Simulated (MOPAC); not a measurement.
# CH7B3 (SMILES BB(B)C): AM1

What is the vertical ionisation energy of CH7B3 at AM1? The job is set up through an ASE script.

The calculation is run with MOPAC 23.2.5.

6 further runs of the same task are left out: 1 that didn't finish, 5 set aside as unsound or not needed.

## Step 1: The molecule

The species is CH7B3 (11 atoms), meant as a singlet with charge 0. SMILES: `BB(B)C`. Geometry: relaxed at GFN2-xTB.

Bond lengths: B1–B2 1.622 Å, B2–B3 1.622 Å, B2–C4 1.597 Å, B1–H5 1.174 Å, B1–H6 1.174 Å, B3–H7 1.174 Å, B3–H8 1.174 Å, C4–H9 1.088 Å, C4–H10 1.088 Å, C4–H11 1.090 Å. Some angles: B1–B2–B3 115.6°, B1–B2–C4 122.2°, B3–B2–C4 122.1°, B2–B1–H5 122.3°, B2–B1–H6 122.7°, B2–B3–H7 122.7°, B2–B3–H8 122.4°, B2–C4–H9 113.9°, B2–C4–H10 113.9°, B2–C4–H11 106.7°.

## Step 2: Energy and forces at AM1

File mol.xyz:

```xyz
11

B     -0.505140     1.583390     0.168050
B      0.037970     0.058740     0.064350
B      0.663950    -0.557800     1.427630
C     -0.092200    -0.800580    -1.275110
H     -1.605590     1.837440     0.488890
H      0.182620     2.515370    -0.022190
H      1.796380    -0.439870     1.714680
H      0.006720    -1.112390     2.226290
H      0.661660    -1.578040    -1.375830
H     -0.087450    -0.203840    -2.184340
H     -1.058920    -1.302420    -1.232430
```

File job.py:

```python
from ase.calculators.mopac import MOPAC
from ase.io import read

atoms = read("mol.xyz")
mopac = MOPAC(label="job", method="AM1", task="1SCF GRADIENTS AUX(PRECISION=6) THREADS=1", charge=0)
atoms.calc = mopac
e = atoms.get_potential_energy()
print("energy / eV: %.6f" % e)
print("forces (eV/A):")
for sym, f in zip(atoms.get_chemical_symbols(), atoms.get_forces()):
    print(f"{sym:2s} {f[0]:10.5f} {f[1]:10.5f} {f[2]:10.5f}")
print("dipole (e A):", atoms.get_dipole_moment().round(4))
```

Command:

```
$ export ASE_MOPAC_COMMAND="mopac PREFIX.mop > /dev/null 2>&1"
$ python job.py
```

Output:

```text
energy / eV: 2.214564
forces (eV/A):
B     0.65583   -1.88307   -0.22583
B    -0.08530   -0.37302   -0.54945
B    -0.72206    0.69110   -1.74080
C     0.08496    1.31125    2.14893
H    -0.65539   -0.10973    0.18142
H     0.56904    0.35432   -0.17410
H     0.65310    0.17515   -0.07395
H    -0.57177   -0.28912    0.29257
H     0.82772   -0.41297    0.26090
H     0.15354    0.82562   -0.46999
H    -0.90966   -0.28954    0.35030
dipole (e A): [-0.0325 -0.0747 -0.0974]
```

The calculator wrote job.mop:

```
AM1 1SCF GRADIENTS AUX(PRECISION=6) THREADS=1 DISP RELSCF=0.0001 
Title: ASE calculation

 B  -0.50514 1 1.58339 1 0.16805 1
 B  0.03797 1 0.05874 1 0.06435 1
 B  0.66395 1 -0.5578 1 1.42763 1
 C  -0.0922 1 -0.80058 1 -1.27511 1
 H  -1.60559 1 1.83744 1 0.48889 1
 H  0.18262 1 2.51537 1 -0.02219 1
 H  1.79638 1 -0.43987 1 1.71468 1
 H  0.00672 1 -1.11239 1 2.22629 1
 H  0.66166 1 -1.57804 1 -1.37583 1
 H  -0.08745 1 -0.20384 1 -2.18434 1
 H  -1.05892 1 -1.30242 1 -1.23243 1
```

Wall time 0.4 s (1 thread of Intel Xeon 6975P-C (Granite Rapids), shared host).

## Step 3: The doublet cation at the same level

File job.py:

```python
from ase.calculators.mopac import MOPAC
from ase import Atoms

atoms = Atoms(
    ['B', 'B', 'B', 'C', 'H', 'H', 'H', 'H', 'H', 'H', 'H'],
    positions=[
        [-0.505140, 1.583390, 0.168050],
        [0.037970, 0.058740, 0.064350],
        [0.663950, -0.557800, 1.427630],
        [-0.092200, -0.800580, -1.275110],
        [-1.605590, 1.837440, 0.488890],
        [0.182620, 2.515370, -0.022190],
        [1.796380, -0.439870, 1.714680],
        [0.006720, -1.112390, 2.226290],
        [0.661660, -1.578040, -1.375830],
        [-0.087450, -0.203840, -2.184340],
        [-1.058920, -1.302420, -1.232430],
    ],
)
mopac = MOPAC(label="job", method="AM1", task="1SCF GRADIENTS RHF THREADS=1 AUX(PRECISION=6) DOUBLET", charge=1)
atoms.calc = mopac
energy = atoms.get_potential_energy()
print("energy / eV: %.6f" % energy)
print("forces (eV/A):")
for sym, f in zip(atoms.get_chemical_symbols(), atoms.get_forces()):
    print(f"{sym:2s} {f[0]:10.5f} {f[1]:10.5f} {f[2]:10.5f}")
print("dipole (e A):", atoms.get_dipole_moment().round(4))
```

Command:

```
$ export ASE_MOPAC_COMMAND="mopac PREFIX.mop > /dev/null 2>&1"
$ python job.py
```

Output:

```text
energy / eV: 11.826400
forces (eV/A):
B    -0.00013    0.69796    0.80025
B    -0.25539   -2.24755   -3.57962
B     0.17351    0.43136    0.95584
C    -0.01855    1.98268    3.38753
H    -0.93034   -0.88010    0.11556
H     1.18209   -0.07221   -0.48920
H     0.88418    0.44842   -0.80241
H    -1.23378   -0.35192   -0.18740
H     1.00150   -0.51528    0.17496
H     0.22931    0.90222   -0.66005
H    -1.03239   -0.39557    0.28453
dipole (e A): [0.0081 0.1268 0.2076]
```

The calculator wrote job.mop:

```
AM1 1SCF GRADIENTS RHF THREADS=1 AUX(PRECISION=6) DOUBLET DISP RELSCF=0.0001 CHARGE=1 
Title: ASE calculation

 B  -0.50514 1 1.58339 1 0.16805 1
 B  0.03797 1 0.05874 1 0.06435 1
 B  0.66395 1 -0.5578 1 1.42763 1
 C  -0.0922 1 -0.80058 1 -1.27511 1
 H  -1.60559 1 1.83744 1 0.48889 1
 H  0.18262 1 2.51537 1 -0.02219 1
 H  1.79638 1 -0.43987 1 1.71468 1
 H  0.00672 1 -1.11239 1 2.22629 1
 H  0.66166 1 -1.57804 1 -1.37583 1
 H  -0.08745 1 -0.20384 1 -2.18434 1
 H  -1.05892 1 -1.30242 1 -1.23243 1
```

Run time: 0.12 s. Hardware: 1 thread of Intel Xeon 6975P-C (Granite Rapids), shared host.

## Step 4: Summary of results

At AM1:

| quantity | value |
| --- | --- |
| singlet CH7B3: total energy | -15.81718 Eh |
| singlet CH7B3: dipole moment | 0.61 D |
| singlet CH7B3: HOMO energy | -9.85 eV |
| singlet CH7B3: LUMO energy | 1.12 eV |
| singlet CH7B3: HOMO–LUMO gap | 10.97 eV |
| singlet CH7B3: heat of formation at this unrelaxed shape | 51.1 kcal/mol |
| singlet CH7B3: largest force on an atom | 2.519 eV/Å |
| doublet cation: total energy | -15.46396 Eh |
| doublet cation: heat of formation at this unrelaxed shape | 272.7 kcal/mol |
| doublet cation: largest force on an atom | 4.234 eV/Å |
| vertical ionisation energy (to the doublet cation) | 9.612 eV |

**Reading.** The vertical ionisation energy comes to 9.61 eV (927 kJ/mol). The largest force (singlet CH7B3) is 2.52 eV/Å: the shape isn't a stationary point for this species at this level.
